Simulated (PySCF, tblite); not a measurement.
# C2H10SeSi2: geometry, infrared bands and NMR shifts

Wanted: the infrared bands and NMR shifts of C2H10SeSi2 (`[SiH3]C([SiH3])C[SeH]`), by calculation.

Programs: tblite 0.8.0 and PySCF 2.14.0, with density-fitted response routines of our own. Each step states its level of theory. These are calculated values for one molecule in the gas phase, unless marked as measured. Atoms count from 0, in the outputs and in this text.

**1. The molecule as given**

15 atoms, charge 0, multiplicity 1; geometry from: force field or distance geometry start.

Bonds of the start (Å): Si0–C1 1.85, C1–Si2 1.84, C1–C3 1.50, C3–Se4 1.97, Si0–H5 1.47, Si0–H6 1.47, Si0–H7 1.48, C1–H8 1.13, Si2–H9 1.49, Si2–H10 1.50, Si2–H11 1.45, C3–H12 1.08, C3–H13 1.09, Se4–H14 1.55.

**2. Geometry optimisation with GFN2-xTB**

The job: settings as JSON, then the geometry in Å.

```
{"job": {"kind": "relax", "xc": "GFN2-xTB", "basis": "xTB"}, "charge": 0, "multiplicity": 1}
Si     1.449800    -0.957200     0.409400
C     -0.068000     0.077600     0.191100
Si     0.203300     1.895600     0.276100
C     -0.898200    -0.237400    -1.023400
Se    -1.458200    -2.118900    -0.828900
H      1.674100    -1.149000     1.853200
H      2.634700    -0.402300    -0.266800
H      1.191000    -2.302200    -0.154900
H     -0.728400    -0.171400     1.078700
H      0.324400     2.334000     1.692500
H     -1.094700     2.514600    -0.162200
H      1.272600     2.394300    -0.574700
H     -0.380400    -0.106800    -1.963800
H     -1.776300     0.413500    -0.989900
H     -2.350200    -2.176300     0.441500
```

The run is started by

```bash
$ OMP_NUM_THREADS=1 python probes_run.py task.json out
```

This one command runs all jobs of the session in turn.

What it wrote:

```text
step      E/eV     max force
  0    -434.69324    2.151
  1    -434.85779    1.072
  2    -434.96327    0.748
  3    -435.01891    0.644
  4    -435.07726    0.714
  5    -435.11712    0.597
  6    -435.14303    0.503
  7    -435.15688    0.341
  8    -435.16707    0.200
  9    -435.17295    0.198
 10    -435.17656    0.163
 11    -435.17873    0.118
 12    -435.18064    0.111
 13    -435.18268    0.113
 14    -435.18498    0.140
 15    -435.18758    0.174
 16    -435.19024    0.166
 17    -435.19247    0.109
 18    -435.19417    0.108
 19    -435.19582    0.133
 20    -435.19779    0.142
 21    -435.19993    0.146
 22    -435.20167    0.114
 23    -435.20280    0.084
 24    -435.20366    0.109
 25    -435.20454    0.098
 26    -435.20535    0.075
 27    -435.20590    0.052
 28    -435.20626    0.048
 29    -435.20664    0.061
 30    -435.20721    0.075
 31    -435.20797    0.082
 32    -435.20875    0.078
 33    -435.20945    0.069
 34    -435.21018    0.073
 35    -435.21108    0.085
 36    -435.21219    0.093
 37    -435.21338    0.077
 38    -435.21454    0.093
 39    -435.21587    0.098
 40    -435.21773    0.125
 41    -435.21996    0.143
 42    -435.22204    0.134
 43    -435.22387    0.107
 44    -435.22528    0.093
 45    -435.22641    0.106
 46    -435.22771    0.082
 47    -435.22898    0.100
 48    -435.23036    0.078
 49    -435.23150    0.078
 50    -435.23232    0.080
 51    -435.23306    0.062
 52    -435.23373    0.063
 53    -435.23417    0.047
 54    -435.23463    0.055
 55    -435.23516    0.050
 56    -435.23558    0.042
 57    -435.23602    0.047
 58    -435.23656    0.059
 59    -435.23723    0.067
 60    -435.23805    0.059
 61    -435.23876    0.049
 62    -435.23922    0.041
 63    -435.23955    0.041
 64    -435.23998    0.057
 65    -435.24050    0.066
 66    -435.24094    0.052
 67    -435.24116    0.025
 68    -435.24124    0.021
 69    -435.24128    0.017
 70    -435.24135    0.022
 71    -435.24145    0.025
 72    -435.24157    0.024
 73    -435.24168    0.029
 74    -435.24180    0.030
 75    -435.24191    0.030
 76    -435.24202    0.029
 77    -435.24212    0.024
 78    -435.24222    0.022
 79    -435.24233    0.026
 80    -435.24245    0.031
 81    -435.24259    0.026
 82    -435.24274    0.028
 83    -435.24292    0.031
 84    -435.24312    0.040
 85    -435.24334    0.035
 86    -435.24352    0.040
 87    -435.24369    0.040
 88    -435.24393    0.052
 89    -435.24435    0.073
 90    -435.24489    0.069
 91    -435.24535    0.035
 92    -435.24562    0.034
 93    -435.24576    0.040
 94    -435.24590    0.038
 95    -435.24604    0.026
 96    -435.24623    0.021
 97    -435.24642    0.038
 98    -435.24673    0.048
 99    -435.24706    0.045
100    -435.24741    0.056
101    -435.24778    0.045
102    -435.24778    0.088
103    -435.24831    0.037
104    -435.24841    0.029
105    -435.24848    0.019
106    -435.24854    0.014
107    -435.24864    0.024
108    -435.24873    0.024
109    -435.24881    0.013
110    -435.24884    0.011
111    -435.24886    0.011
112    -435.24889    0.018
113    -435.24894    0.023
114    -435.24900    0.021
115    -435.24906    0.017
116    -435.24910    0.018
117    -435.24913    0.017
118    -435.24917    0.023
119    -435.24922    0.026
120    -435.24928    0.024
121    -435.24933    0.017
122    -435.24937    0.014
123    -435.24940    0.016
124    -435.24945    0.019
125    -435.24951    0.025
126    -435.24958    0.028
127    -435.24965    0.030
128    -435.24971    0.024
129    -435.24976    0.025
130    -435.24980    0.015
131    -435.24982    0.008
```

The steps of the relaxation: (not every step is listed)

| step | energy from step 0 (eV) | largest force (eV/Å) |
| --- | --- | --- |
| 0 | 0.0000 | 2.1506 |
| 1 | -0.1646 | 1.0717 |
| 2 | -0.2700 | 0.7485 |
| 3 | -0.3257 | 0.6437 |
| 4 | -0.3840 | 0.7145 |
| 5 | -0.4239 | 0.5975 |
| 6 | -0.4498 | 0.5032 |
| 7 | -0.4636 | 0.3410 |
| 8 | -0.4738 | 0.2003 |
| 19 | -0.5026 | 0.1333 |
| 30 | -0.5140 | 0.0753 |
| 41 | -0.5267 | 0.1428 |
| 52 | -0.5405 | 0.0632 |
| 63 | -0.5463 | 0.0414 |
| 74 | -0.5486 | 0.0300 |
| 85 | -0.5501 | 0.0349 |
| 96 | -0.5530 | 0.0212 |
| 107 | -0.5554 | 0.0240 |
| 118 | -0.5559 | 0.0226 |
| 126 | -0.5563 | 0.0281 |
| 127 | -0.5564 | 0.0301 |
| 128 | -0.5565 | 0.0240 |
| 129 | -0.5565 | 0.0247 |
| 130 | -0.5566 | 0.0153 |
| 131 | -0.5566 | 0.0081 |

Close pairs (by a distance rule), those that changed most:

```
   bond  before (Å)  after (Å)  change (Å)
Se4–H14       1.553      1.449      -0.105
 C1–Si2       1.840      1.911      +0.071
 Si0–C1       1.850      1.912      +0.062
  C1–H8       1.134      1.096      -0.038
Si2–H10       1.503      1.466      -0.037
 Si2–H9       1.488      1.461      -0.027
 Si0–H7       1.481      1.462      -0.019
 Si0–H5       1.474      1.463      -0.011
```

The next job starts from the end point, and lists it.

**3. Vibrational analysis with GFN2-xTB**

The job: settings as JSON, then the geometry in Å.

```
{"job": {"kind": "ir", "xc": "GFN2-xTB", "basis": "xTB"}, "charge": 0, "multiplicity": 1}
Si     1.421411    -0.990186     0.497718
C     -0.171764     0.046441     0.289180
Si     0.143858     1.926961     0.409792
C     -0.888255    -0.243573    -1.010085
Se    -1.445555    -2.130573    -1.248605
H      2.144565    -0.468415     1.657654
H      2.222637    -0.845084    -0.719306
H      1.095628    -2.396507     0.728488
H     -0.841986    -0.216800     1.115917
H      0.728431     2.225338     1.714734
H     -1.133466     2.632844     0.267861
H      1.040777     2.339651    -0.669932
H     -0.247697    -0.051528    -1.873272
H     -1.800933     0.347239    -1.122680
H     -2.272064    -2.167820    -0.059376
```

What it wrote:

```text
mode    cm-1     km/mol
  1      45.6      0.75
  2     109.2      0.62
  3     118.8      0.28
  4     143.1      1.23
  5     163.1      9.48
  6     176.6      2.80
  7     238.8      0.29
  8     297.8      1.97
  9     505.4     25.42
 10     513.1     28.64
 11     517.9      6.31
 12     547.2     32.93
 13     586.6     55.08
 14     659.9     47.90
 15     672.2     49.93
 16     759.9      6.75
 17     772.0    293.97
 18     778.9    554.41
 19     786.1    126.33
 20     796.5    262.81
 21     809.4    295.52
 22     821.8    119.17
 23     884.7      8.96
 24    1061.5     56.14
 25    1096.5     31.89
 26    1123.6     58.90
 27    1224.7     61.88
 28    1273.8     16.07
 29    1446.3      0.70
 30    2030.3    383.67
 31    2241.6    261.58
 32    2253.1    140.66
 33    2263.8    223.45
 34    2269.6    265.67
 35    2280.4    303.00
 36    2290.6    529.55
 37    2903.0     35.81
 38    2931.4     30.76
 39    2962.1     24.59
```

Which atoms move in the most intense modes:

```csv
cm⁻¹,km/mol,atoms
772,294.0,"H6 34 %, H7 23 %, H9 19 %, H11 12 %"
779,554.4,"H9 26 %, H11 17 %, H10 15 %, H6 14 %"
796,262.8,"H10 31 %, H11 27 %, H7 11 %"
809,295.5,"H7 30 %, H5 26 %, H10 14 %"
2030,383.7,H14 99 %
2270,265.7,H11 78 %
2280,303.0,H7 85 %
2291,529.5,H9 87 %
```

**4. NMR shieldings: PBE0/pcSseg-1**

Settings changed since step 3:

```diff
@@ -1,2 +1,2 @@
-{"job": {"kind": "ir", "xc": "GFN2-xTB", "basis": "xTB"}, "charge": 0, "multiplicity": 1}
+{"job": {"kind": "nmr", "xc": "PBE0", "basis": "pcSseg-1"}, "charge": 0, "multiplicity": 1}
 Si     1.421411    -0.990186     0.497718
```

Level: GIAO PBE0/pcSseg-1 NMR shielding, non-relativistic, gas phase.

What it wrote:

```text
coarse grid: 55240 points
cycle   1  E = -3061.7974765081  dE = -9.164e-01  |g| = 7.019e-01  |ddm| = 3.497e+00
cycle   2  E = -3061.7951643964  dE =  2.312e-03  |g| = 4.718e-01  |ddm| = 5.776e-01
cycle   3  E = -3061.8201961823  dE = -2.503e-02  |g| = 1.759e-01  |ddm| = 4.741e-01
cycle   4  E = -3061.8279985513  dE = -7.802e-03  |g| = 3.627e-02  |ddm| = 2.055e-01
cycle   5  E = -3061.8283097119  dE = -3.112e-04  |g| = 8.054e-03  |ddm| = 3.930e-02
cycle   6  E = -3061.8283253277  dE = -1.562e-05  |g| = 1.837e-03  |ddm| = 7.377e-03
cycle   7  E = -3061.8283260881  dE = -7.603e-07  |g| = 4.120e-04  |ddm| = 2.178e-03
final grid: 113064 points
cycle   8  E = -3061.8283263790  dE = -9.870e-08  |g| = 4.659e-04  |ddm| = 2.580e-03
cycle   9  E = -3061.8283263593  dE =  1.972e-08  |g| = 5.781e-04  |ddm| = 1.181e-03
cycle  10  E = -3061.8283264252  dE = -6.594e-08  |g| = 6.666e-05  |ddm| = 5.848e-04
cycle  11  E = -3061.8283264263  dE = -1.121e-09  |g| = 1.380e-05  |ddm| = 7.497e-05
cycle  12  E = -3061.8283264264  dE = -5.366e-11  |g| = 4.539e-06  |ddm| = 1.933e-05
converged SCF energy = -3061.8283264264

GIAO shielding tensors (ppm)
atom      isotropic    diamagn.    paramagn.     s11        s22        s33       span
  0 Si     419.611     879.908    -460.297    384.994    405.950    467.890     82.896
  1 C      175.075     255.589     -80.514    156.956    171.052    197.218     40.261
  2 Si     415.971     880.297    -464.326    378.525    397.418    471.969     93.444
  3 C      154.106     246.721     -92.615    130.236    157.819    174.264     44.028
  4 Se    1726.904    2998.260   -1271.357   1311.858   1586.418   2282.435    970.577
  5 H       27.931      29.604      -1.673     24.246     26.045     33.500      9.255
  6 H       28.102      29.466      -1.363     25.174     25.811     33.322      8.149
  7 H       26.765      28.886      -2.121     21.915     27.365     31.015      9.100
  8 H       31.308      33.536      -2.228     26.741     30.945     36.237      9.495
  9 H       27.670      29.456      -1.786     23.753     25.634     33.623      9.870
 10 H       27.815      29.423      -1.608     24.054     26.055     33.336      9.282
 11 H       28.006      29.456      -1.451     24.578     26.350     33.088      8.509
 12 H       29.703      30.823      -1.119     23.767     29.699     35.644     11.877
 13 H       28.049      30.551      -2.502     19.294     29.838     35.015     15.721
 14 H       29.986      30.504      -0.518     21.309     27.170     41.480     20.171
```

It took 47 s on 1 thread of Arm Neoverse N1, shared host; peak memory 0.84 GiB.

Shifts follow as δ = σ(reference) − σ, with reference shieldings (ppm) from runs at the same level and on the same kind of geometry: 1H TMS 31.72, 13C TMS 186.9, 29Si TMS 349.2, 77Se Me2Se 1758. The references are single molecules in the gas phase. Atoms listed in one row are averaged.

| atoms | environment | σ (ppm) | δ (ppm) |
| --- | --- | --- | --- |
| C3 | sp3 CH2 bonded to Se | 154.1 | 32.8 |
| C1 | sp3 CH bonded to 2 Si | 175.1 | 11.8 |
| H5, H6, H7, H9, H10, H11 | hydrogen on a silicon bonded to C | 27.71 | 4.00 |
| H12, H13 | hydrogen on an sp3 CH2 bonded to Se | 28.88 | 2.84 |
| H14 | hydrogen on a selenium bonded to C | 29.99 | 1.73 |
| H8 | hydrogen on an sp3 CH bonded to 2 Si | 31.31 | 0.41 |
| Si0, Si2 | silicon bonded to C, 3 H | 417.8 | -68.6 |
| Se4 | selenium bonded to C, H | 1727 | 31 |

Charges from the same density, by scheme (e):

```csv
atoms,Mulliken,IAO,Hirshfeld,ESP fit
"Si0, Si2",0.51,0.59,0.30,0.31
C1,-0.78,-0.64,-0.20,-0.14
C3,-0.28,-0.34,-0.08,-0.31
Se4,-0.15,-0.01,0.00,-0.22
```

Mayer bond orders: Si0–C1 0.87, C1–Si2 0.88, C1–C3 0.99, C3–Se4 1.03.

**5. What came out**

| quantity | value |
| --- | --- |
| strongest single infrared mode (GFN2-xTB) | 779 cm⁻¹, 554 km/mol |
| zero-point energy (GFN2-xTB) | 62.0 kcal/mol |
| 13C shifts against TMS (PBE0/pcSseg-1) | 32.8, 11.8 ppm |
| 1H shifts against TMS (PBE0/pcSseg-1, means over atoms taken as alike) | 4.00, 2.84, 1.73, 0.41 ppm |
| 29Si shifts against TMS (PBE0/pcSseg-1, means over atoms taken as alike) | -68.6 ppm |
| 77Se shifts against Me2Se (PBE0/pcSseg-1) | 31 ppm |

What this shows: The optimisation took 131 steps and gained 0.557 eV; among the close pairs (by a distance rule), Se4–H14 changed most, from 1.553 to 1.449 Å. No mode is imaginary among the 39: a minimum at this level. The strongest single mode, at 779 cm⁻¹, has its largest shares on H9, H11, H10 and H6 (the list is cut at 4 atoms). Unscaled tight-binding wavenumbers are off by several per cent, some by more. Its intensities can rank the bands wrongly. At PBE0/pcSseg-1: Shielding is most anisotropic at Se4 (span 971 ppm, paramagnetic term -1271 ppm). Spin-orbit coupling is left out, which matters for shieldings and couplings at and beside the heavy atoms.
